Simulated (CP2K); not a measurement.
# C2H4BN (SMILES BC1=NC1) at PM3

Aim: the vertical electron affinity of C2H4BN at PM3, from 2 runs. 

The results are computed with CP2K 2026.2.

2 further runs of the same task are left out: 1 that didn't finish, 1 set aside as unsound or not needed.

### Step 1. The structure to begin with

The species is C2H4BN (8 atoms), meant as a singlet with charge 0. SMILES: `BC1=NC1`. The shape is that of a GFN2-xTB optimisation.

Bond lengths: B1–C2 1.487 Å, C2–N3 1.262 Å, C2–C4 1.494 Å, N3–C4 1.453 Å, B1–H5 1.168 Å, B1–H6 1.168 Å, C4–H7 1.084 Å, C4–H8 1.083 Å. Some angles: B1–C2–N3 158.5°, B1–C2–C4 138.5°, N3–C2–C4 62.9°, C2–N3–C4 66.4°, C2–C4–N3 50.7°, C2–B1–H5 119.1°, C2–B1–H6 119.4°, C2–C4–H7 118.9°, C2–C4–H8 118.9°, N3–C4–H7 118.5°.

### Step 2. Energy and forces at PM3

File run.py:

```python
import numpy as np
from ase import Atoms
from ase.calculators.cp2k import CP2K

atoms = Atoms(['B', 'C', 'N', 'C', 'H', 'H', 'H', 'H'],
              positions=[(-1.258870, 0.641830, -0.446090),
                         (-0.284870, -0.344100, 0.093780),
                         (0.142860, -1.427750, 0.579370),
                         (1.183090, -0.438740, 0.355960),
                         (-1.470720, 0.661410, -1.594230),
                         (-1.765020, 1.403960, 0.279440),
                         (1.596870, 0.079900, 1.212630),
                         (1.856670, -0.576510, -0.480870)])
atoms.set_cell([19.6, 18.8, 18.8])
atoms.center()
cp2k_input = """
&FORCE_EVAL
  METHOD Quickstep
  &DFT
    &QS
      METHOD PM3
      EPS_DEFAULT 1.0E-10
      &SE
        &COULOMB
          CUTOFF [angstrom] 50
          RC_RANGE [angstrom] 0
        &END COULOMB
        &EXCHANGE
          CUTOFF [angstrom] 50
          RC_RANGE [angstrom] 0
        &END EXCHANGE
      &END SE
    &END QS
    &POISSON
      PERIODIC NONE
      POISSON_SOLVER ANALYTIC
    &END POISSON
    &SCF
      SCF_GUESS ATOMIC
      EPS_SCF 1.0E-07
      MAX_SCF 150
      ADDED_MOS 4
      &DIAGONALIZATION
        ALGORITHM STANDARD
      &END DIAGONALIZATION
      &MIXING
        METHOD DIRECT_P_MIXING
        ALPHA 0.4
      &END MIXING
    &END SCF
    &PRINT
      &MOMENTS
        PERIODIC F
        REFERENCE COM
        MAX_MOMENT 1
      &END MOMENTS
      &MO ON
        ENERGIES T
        OCCUPATION_NUMBERS T
        NDIGITS 6
        &EACH
          QS_SCF 0
        &END EACH
        ADD_LAST NUMERIC
      &END MO
      &HIRSHFELD OFF
      &END HIRSHFELD
    &END PRINT
  &END DFT
  &SUBSYS
  &END SUBSYS
&END FORCE_EVAL
"""
calc = CP2K(command="cp2k.psmp -s", label="molecule", inp=cp2k_input, basis_set=None, basis_set_file=None, potential_file=None, pseudo_potential=None, xc=None, cutoff=None, max_scf=None, charge=None, uks=False,
            force_eval_method=None, print_level="LOW", poisson_solver=None, stress_tensor=False)
atoms.calc = calc
print("E / eV:", round(atoms.get_potential_energy(), 6))
forces = atoms.get_forces()
print(np.array2string(forces, precision=5, suppress_small=True))
print("largest force / (eV/A): %.4f" % np.linalg.norm(forces, axis=1).max())
```

The run is started by

```
$ OMP_NUM_THREADS=1 python run.py
```

What it wrote:

```text
E / eV: -515.397787
[[-0.47156 -0.06529 -0.04558]
 [ 0.69746  1.72599 -0.56845]
 [-0.55304 -3.26249  1.18521]
 [-0.14908  0.98749 -0.38585]
 [-0.20872  0.13897 -0.49708]
 [-0.31421  0.40883  0.19958]
 [ 0.45621  0.12926  0.30732]
 [ 0.54292 -0.06276 -0.19514]]
largest force / (eV/A): 3.5149
```

molecule.out:

```text
CP2K| version string:                                       CP2K version 2026.2
 CP2K| Input file name                                              molecule.inp

 GLOBAL| Basis set file name                                           BASIS_SET
 GLOBAL| Potential file name                                           POTENTIAL
 GLOBAL| Coordinate file name                                      __STD_INPUT__
 GLOBAL| Method name                                                        CP2K
 GLOBAL| Project name                                                   molecule
 GLOBAL| Run type                                                   ENERGY_FORCE
 GLOBAL| FFT library                                                       FFTW3
 GLOBAL| Diagonalization library                                       ScaLAPACK
 GLOBAL| Global print level                                                  LOW
 GLOBAL| Total number of message passing processes                             1
 GLOBAL| Number of threads for this process                                    1
 GLOBAL| CPU model name                                 Intel(R) Xeon(R) 6975P-C

 GENERATE|  Preliminary Number of Bonds generated:                             0
 GENERATE|  Achieved consistency in connectivity generation.

[... 3 lines left out ...]
 *** WARNING in qs_kind_types.F:2264 :: Information provided in the input ***
[... 5 lines left out ...]
 *** WARNING in qs_kind_types.F:2264 :: Information provided in the input ***
[... 80 lines left out ...]
  *** SCF run converged in    22 steps ***
[... 9 lines left out ...]
  Heat of formation [kcal/mol]:                                85.83134616458210
[... 14 lines left out ...]
 SE_DIPOLE| Moment [a.u.]           0.08804655      -0.93847184       0.37945416
[... 1 line left out ...]
 SE_DIPOLE| Derivative [a.u.]       0.00000000       0.00000000       0.00000000
[... 27 lines left out ...]
 -------------------------------------------------------------------------------
```

Wall time 1.3 s (1 thread of Intel Xeon 6975P-C (Granite Rapids), shared host); peak memory 0.18 GiB.

### Step 3. The doublet anion at the same level

File run.py:

```python
import numpy as np
from ase import Atoms
from ase.calculators.cp2k import CP2K

atoms = Atoms(['B', 'C', 'N', 'C', 'H', 'H', 'H', 'H'],
              positions=[(-1.258870, 0.641830, -0.446090),
                         (-0.284870, -0.344100, 0.093780),
                         (0.142860, -1.427750, 0.579370),
                         (1.183090, -0.438740, 0.355960),
                         (-1.470720, 0.661410, -1.594230),
                         (-1.765020, 1.403960, 0.279440),
                         (1.596870, 0.079900, 1.212630),
                         (1.856670, -0.576510, -0.480870)])
atoms.set_cell([19.6, 18.8, 18.8])
atoms.center()
cp2k_input = """
&FORCE_EVAL
 METHOD QS
 &DFT
  CHARGE -1
  MULTIPLICITY 2
  UKS T
  &QS
   METHOD PM3
   EPS_DEFAULT 1.0E-10
   &SE
    &COULOMB
     CUTOFF [angstrom] 50
     RC_RANGE [angstrom] 0
    &END COULOMB
    &EXCHANGE
     CUTOFF [angstrom] 50
     RC_RANGE [angstrom] 0
    &END EXCHANGE
   &END SE
  &END QS
  &POISSON
   PERIODIC NONE
   POISSON_SOLVER ANALYTIC
  &END POISSON
  &SCF
   SCF_GUESS ATOMIC
   EPS_SCF 1.0E-07
   MAX_SCF 40
   &OT
    MINIMIZER DIIS
    PRECONDITIONER FULL_ALL
   &END OT
   &OUTER_SCF
    EPS_SCF 1.0E-07
    MAX_SCF 5
   &END OUTER_SCF
  &END SCF
  &PRINT
   &MOMENTS
    PERIODIC F
    REFERENCE COM
    MAX_MOMENT 1
   &END MOMENTS
   &MO_CUBES
    NLUMO 1
    NHOMO -1
    WRITE_CUBE F
   &END MO_CUBES
   &HIRSHFELD OFF
   &END HIRSHFELD
  &END PRINT
 &END DFT
 &SUBSYS
 &END SUBSYS
&END FORCE_EVAL
"""
calc = CP2K(command="cp2k.psmp -s", label="run", inp=cp2k_input, basis_set=None, basis_set_file=None, potential_file=None, pseudo_potential=None, xc=None, cutoff=None, max_scf=None, charge=None, uks=False,
            force_eval_method=None, print_level="LOW", poisson_solver=None, stress_tensor=False)
atoms.calc = calc
print("E / eV:", round(atoms.get_potential_energy(), 6))
forces = atoms.get_forces()
print(np.array2string(forces, precision=5, suppress_small=True))
print("largest force / (eV/A): %.4f" % np.linalg.norm(forces, axis=1).max())
```

The run is started by

```
$ OMP_NUM_THREADS=1 python run.py
```

What it wrote:

```text
E / eV: -515.776367
[[ 0.41653 -0.66345  0.33173]
 [-0.93293  2.67403 -1.19372]
 [-0.30418 -3.85051  1.44992]
 [ 0.44661  1.17276 -0.36482]
 [-0.27879  0.16529 -0.60123]
 [-0.40458  0.49434  0.23355]
 [ 0.49471  0.07589  0.26257]
 [ 0.56261 -0.06836 -0.11801]]
largest force / (eV/A): 4.1257
```

run.out:

```text
CP2K| version string:                                       CP2K version 2026.2
 CP2K| Input file name                                                   run.inp

 GLOBAL| Basis set file name                                           BASIS_SET
 GLOBAL| Potential file name                                           POTENTIAL
 GLOBAL| Coordinate file name                                      __STD_INPUT__
 GLOBAL| Method name                                                        CP2K
 GLOBAL| Project name                                                        run
 GLOBAL| Run type                                                   ENERGY_FORCE
 GLOBAL| FFT library                                                       FFTW3
 GLOBAL| Diagonalization library                                       ScaLAPACK
 GLOBAL| Global print level                                                  LOW
 GLOBAL| Total number of message passing processes                             1
 GLOBAL| Number of threads for this process                                    1
 GLOBAL| CPU model name                                 Intel(R) Xeon(R) 6975P-C

 GENERATE|  Preliminary Number of Bonds generated:                             0
 GENERATE|  Achieved consistency in connectivity generation.

 *** WARNING in qs_kind_types.F:2264 :: Information provided in the input ***
[... 5 lines left out ...]
 *** WARNING in qs_kind_types.F:2264 :: Information provided in the input ***
[... 79 lines left out ...]
  Step     Update method      Time    Convergence         Total energy    Change
[... 17 lines left out ...]
  Heat of formation [kcal/mol]:                                77.20391594895295
[... 14 lines left out ...]
  Step     Update method      Time    Convergence         Total energy    Change
[... 14 lines left out ...]
  Total energy [eV]:                                         -515.77636746163307
[... 4 lines left out ...]
  outer SCF iter =    2 RMS gradient =   0.72E-07 energy =        -18.9544335628
[... 2 lines left out ...]
 SE_DIPOLE| Dipole type                                             non-periodic
[... 1 line left out ...]
 SE_DIPOLE| Moment [Debye]         -3.52514974       1.05012760      -0.96604504
[... 2 lines left out ...]
 *** WARNING in qs_scf_post_se.F:140 :: Printing of MO cube files not ***
[... 28 lines left out ...]
 -------------------------------------------------------------------------------
```

It took 2 s on 1 thread of Intel Xeon 6975P-C (Granite Rapids), shared host; peak memory 0.19 GiB.

### Step 4. Summary of results

At PM3:

| quantity | value |
| --- | --- |
| singlet C2H4BN: total energy | -18.94052 Eh |
| singlet C2H4BN: dipole moment | 2.58 D |
| singlet C2H4BN: HOMO energy | -10.41 eV |
| singlet C2H4BN: LUMO energy | 0.09 eV |
| singlet C2H4BN: HOMO–LUMO gap | 10.50 eV |
| singlet C2H4BN: heat of formation | 85.8 kcal/mol |
| doublet anion: total energy | -18.95443 Eh |
| doublet anion: heat of formation | 77.1 kcal/mol |
| vertical electron affinity (to the doublet anion) | 0.379 eV |

At fixed nuclei the extra electron is bound by 0.38 eV (36.5 kJ/mol). A minimal valence basis can't be trusted even for the sign of an electron affinity.
